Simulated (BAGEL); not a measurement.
# CH4AsN (SMILES C1N[AsH]1): RI-MP2/aug-cc-pVDZ (density fitting with qzvpp-jkfit)

What is the energy change on altering one bond length of CH4AsN at RI-MP2/aug-cc-pVDZ (density fitting with qzvpp-jkfit)? 

Program for the calculation: BAGEL 1.2.2.

7 further runs of the same task are left out: 4 that didn't finish, 3 set aside as unsound or not needed. Runs told in other sessions of the task aren't counted.

## Step 1: The system as given

CH4AsN has 7 atoms, charge 0, and is taken as a singlet. SMILES: `C1N[AsH]1`. The shape is that of a PBE0-D4/def2-TZVP optimisation.

Bond lengths: C1–N2 1.429 Å, C1–As3 1.965 Å, N2–As3 1.924 Å, C1–H4 1.085 Å, C1–H5 1.086 Å, N2–H6 1.014 Å, As3–H7 1.535 Å. Some angles: C1–N2–As3 70.0°, N2–C1–As3 66.9°, C1–As3–N2 43.1°, C1–N2–H6 111.6°, As3–N2–H6 109.9°, N2–C1–H4 114.8°, N2–C1–H5 119.9°, As3–C1–H4 115.3°, As3–C1–H5 116.5°, C1–As3–H7 92.2°.

## Step 2: The energy at RI-MP2/aug-cc-pVDZ (density fitting with qzvpp-jkfit)

The input, calc.json:

```json
{ "bagel": [

{
  "title": "molecule",
  "basis": "aug-cc-pvdz.json",
  "df_basis": "qzvpp-jkfit",
  "angstrom": true,
  "geometry": [
    { "atom": "C", "xyz": [   -0.558800,   -0.027500,   -0.489100 ] },
    { "atom": "N", "xyz": [   -0.466700,    0.191100,    0.920000 ] },
    { "atom": "As", "xyz": [    0.756200,   -1.194700,    0.387100 ] },
    { "atom": "H", "xyz": [   -1.470300,   -0.517900,   -0.815700 ] },
    { "atom": "H", "xyz": [   -0.165800,    0.714400,   -1.178700 ] },
    { "atom": "H", "xyz": [    0.045600,    1.040100,    1.133900 ] },
    { "atom": "H", "xyz": [    1.920900,   -0.273600,   -0.003100 ] }
  ]
},
{ "title": "hf" },
{ "title": "mp2", "ncore": 11 }

]}
```

The basis set aug-cc-pVDZ is read from a file made from the Basis Set Exchange's data (not shown).

Started as:

```sh
$ BAGEL_NUM_THREADS=1 BAGEL calc.json > calc.out
```

The program printed:

```text
* using 1 threads per process

  ===============================================================
  ===============================================================

  *** Geometry ***

  { "atom" : "C", "xyz" : [     -1.055979,     -0.051967,     -0.924265 ] },
  { "atom" : "N", "xyz" : [     -0.881935,      0.361127,      1.738548 ] },
  { "atom" : "As", "xyz" : [      1.429011,     -2.257656,      0.731513 ] },
  { "atom" : "H", "xyz" : [     -2.778464,     -0.978689,     -1.541450 ] },
  { "atom" : "H", "xyz" : [     -0.313317,      1.350020,     -2.227420 ] },
  { "atom" : "H", "xyz" : [      0.086172,      1.965504,      2.142760 ] },
  { "atom" : "H", "xyz" : [      3.629975,     -0.517029,     -0.005858 ] },

  Number of auxiliary basis functions:      490

  Since a DF basis is specified, we compute 2- and 3-index integrals:
    o Being stored without compression. Storage requirement is 0.055 GB

  Number of basis functions:      118
  Number of electrons      :       50

    * METHOD: MOLECULE                             0.32

  *** RHF ***

  === Nuclear Repulsion ===
   182.6318846908

      * DIIS with orbital gradients will be used.

  === RHF iteration (aug-cc-pvdz.json) ===
      0      -2328.24583440          0.02674546           0.08
      1      -2328.31758213          0.03168594           0.08
      2      -2328.76372811          0.00358572           0.07
      3      -2328.77156563          0.00075384           0.08
      4      -2328.77204053          0.00029384           0.07
      5      -2328.77212451          0.00008648           0.07
      6      -2328.77213625          0.00003092           0.08
      7      -2328.77213763          0.00000801           0.08
      8      -2328.77213773          0.00000414           0.08
      9      -2328.77213775          0.00000200           0.08
     10      -2328.77213776          0.00000076           0.07
     11      -2328.77213776          0.00000035           0.08
     12      -2328.77213776          0.00000015           0.08
     13      -2328.77213776          0.00000005           0.08
     14      -2328.77213776          0.00000002           0.08
     15      -2328.77213776          0.00000001           0.08
    * SCF iteration converged.

    * Permanent dipole moment:
           (   -0.317006,    -0.413068,     0.492896) a.u.

    * METHOD: HF                                   1.44

  *** RHF ***

  === Nuclear Repulsion ===
   182.6318846908

      * DIIS with orbital gradients will be used.

  === RHF iteration (aug-cc-pvdz.json) ===
      0      -2328.77213776          0.00000001           0.08
    * SCF iteration converged.

    * Permanent dipole moment:
           (   -0.317005,    -0.413068,     0.492896) a.u.

  === DF-MP2 calculation ===

    * freezing 11 orbitals
    * 3-index integral transformation done
    * assembly done

      MP2 correlation energy:   -0.4699016327      0.05

      MP2 total energy:       -2329.2420393891

    * METHOD: MP2                                  0.22

  ===============================================================
```

Wall time 2.2 s (1 thread of Intel Xeon 6975P-C (Granite Rapids), shared host); peak memory 0.17 GiB.

## Step 3: The distorted shape at the same level

The input, input.json:

```json
{ "bagel" : [

{
  "title" : "molecule",
  "basis" : "aug-cc-pvdz.json",
  "df_basis" : "qzvpp-jkfit",
  "angstrom" : "true",
  "geometry" : [
    { "atom" : "C", "xyz" : [   -0.617736,   -0.138759,   -0.385684 ] },
    { "atom" : "N", "xyz" : [   -0.525636,    0.079841,    1.023416 ] },
    { "atom" : "As", "xyz" : [    0.697264,   -1.305959,    0.490516 ] },
    { "atom" : "H", "xyz" : [   -1.529236,   -0.629159,   -0.712284 ] },
    { "atom" : "H", "xyz" : [   -0.165800,    0.714400,   -1.178700 ] },
    { "atom" : "H", "xyz" : [   -0.013336,    0.928841,    1.237316 ] },
    { "atom" : "H", "xyz" : [    1.861964,   -0.384859,    0.100316 ] }
  ]
},
{
  "title" : "hf"
},
{
  "title" : "mp2",
  "ncore" : 11
}

]}
```

The basis set aug-cc-pVDZ is read from a file made from the Basis Set Exchange's data (not shown).

Started as:

```sh
$ BAGEL_NUM_THREADS=1 BAGEL input.json > input.out
```

The program printed:

```text
* using 1 threads per process

  ===============================================================
  ===============================================================

  *** Geometry ***

  { "atom" : "C", "xyz" : [     -1.167352,     -0.262217,     -0.728837 ] },
  { "atom" : "N", "xyz" : [     -0.993308,      0.150878,      1.933976 ] },
  { "atom" : "As", "xyz" : [      1.317638,     -2.467905,      0.926941 ] },
  { "atom" : "H", "xyz" : [     -2.889837,     -1.188938,     -1.346022 ] },
  { "atom" : "H", "xyz" : [     -0.313317,      1.350020,     -2.227420 ] },
  { "atom" : "H", "xyz" : [     -0.025201,      1.755255,      2.338188 ] },
  { "atom" : "H", "xyz" : [      3.518602,     -0.727278,      0.189570 ] },

  Number of auxiliary basis functions:      490

  Since a DF basis is specified, we compute 2- and 3-index integrals:
    o Being stored without compression. Storage requirement is 0.055 GB

  Number of basis functions:      118
  Number of electrons      :       50

    * METHOD: MOLECULE                             0.23

  *** RHF ***

  === Nuclear Repulsion ===
   181.8226696158

      * DIIS with orbital gradients will be used.

  === RHF iteration (aug-cc-pvdz.json) ===
      0      -2328.24246604          0.02629557           0.08
      1      -2328.29869996          0.03158966           0.08
      2      -2328.74938952          0.00355782           0.08
      3      -2328.75731760          0.00068223           0.08
      4      -2328.75772748          0.00027566           0.08
      5      -2328.75780276          0.00008220           0.08
      6      -2328.75781403          0.00003111           0.08
      7      -2328.75781550          0.00000852           0.08
      8      -2328.75781561          0.00000473           0.08
      9      -2328.75781564          0.00000229           0.08
     10      -2328.75781565          0.00000085           0.08
     11      -2328.75781565          0.00000043           0.08
     12      -2328.75781565          0.00000019           0.08
     13      -2328.75781565          0.00000007           0.08
     14      -2328.75781565          0.00000003           0.08
     15      -2328.75781565          0.00000001           0.08
     16      -2328.75781565          0.00000000           0.08
    * SCF iteration converged.

    * Permanent dipole moment:
           (   -0.323201,    -0.382997,     0.452543) a.u.

    * METHOD: HF                                   1.54

  *** RHF ***

  === Nuclear Repulsion ===
   181.8226696158

      * DIIS with orbital gradients will be used.

  === RHF iteration (aug-cc-pvdz.json) ===
      0      -2328.75781565          0.00000000           0.08
    * SCF iteration converged.

    * Permanent dipole moment:
           (   -0.323201,    -0.382996,     0.452543) a.u.

  === DF-MP2 calculation ===

    * freezing 11 orbitals
    * 3-index integral transformation done
    * assembly done

      MP2 correlation energy:   -0.4731326262      0.06

      MP2 total energy:       -2329.2309482752

    * METHOD: MP2                                  0.23

  ===============================================================
```

Wall time 2.2 s (1 thread of Intel Xeon 6975P-C (Granite Rapids), shared host); peak memory 0.17 GiB.

## Step 4: Summary of results

At RI-MP2/aug-cc-pVDZ (density fitting with qzvpp-jkfit), 11 core orbitals frozen:

| quantity | value |
| --- | --- |
| first shape: total energy | -2329.24204 Eh |
| first shape: correlation energy (11 core orbitals frozen) | -469.9 mEh |
| distorted shape: total energy | -2329.23095 Eh |
| distorted shape: correlation energy (11 core orbitals frozen) | -473.1 mEh |
| energy change with the C1–H5 bond stretched from 1.086 to 1.249 Å | 0.302 eV |

**Reading.** With the C1–H5 bond stretched from 1.086 to 1.249 Å the energy rises by 0.30 eV (7.0 kcal/mol). The first shape isn't relaxed at this level, so the change isn't measured from a minimum.
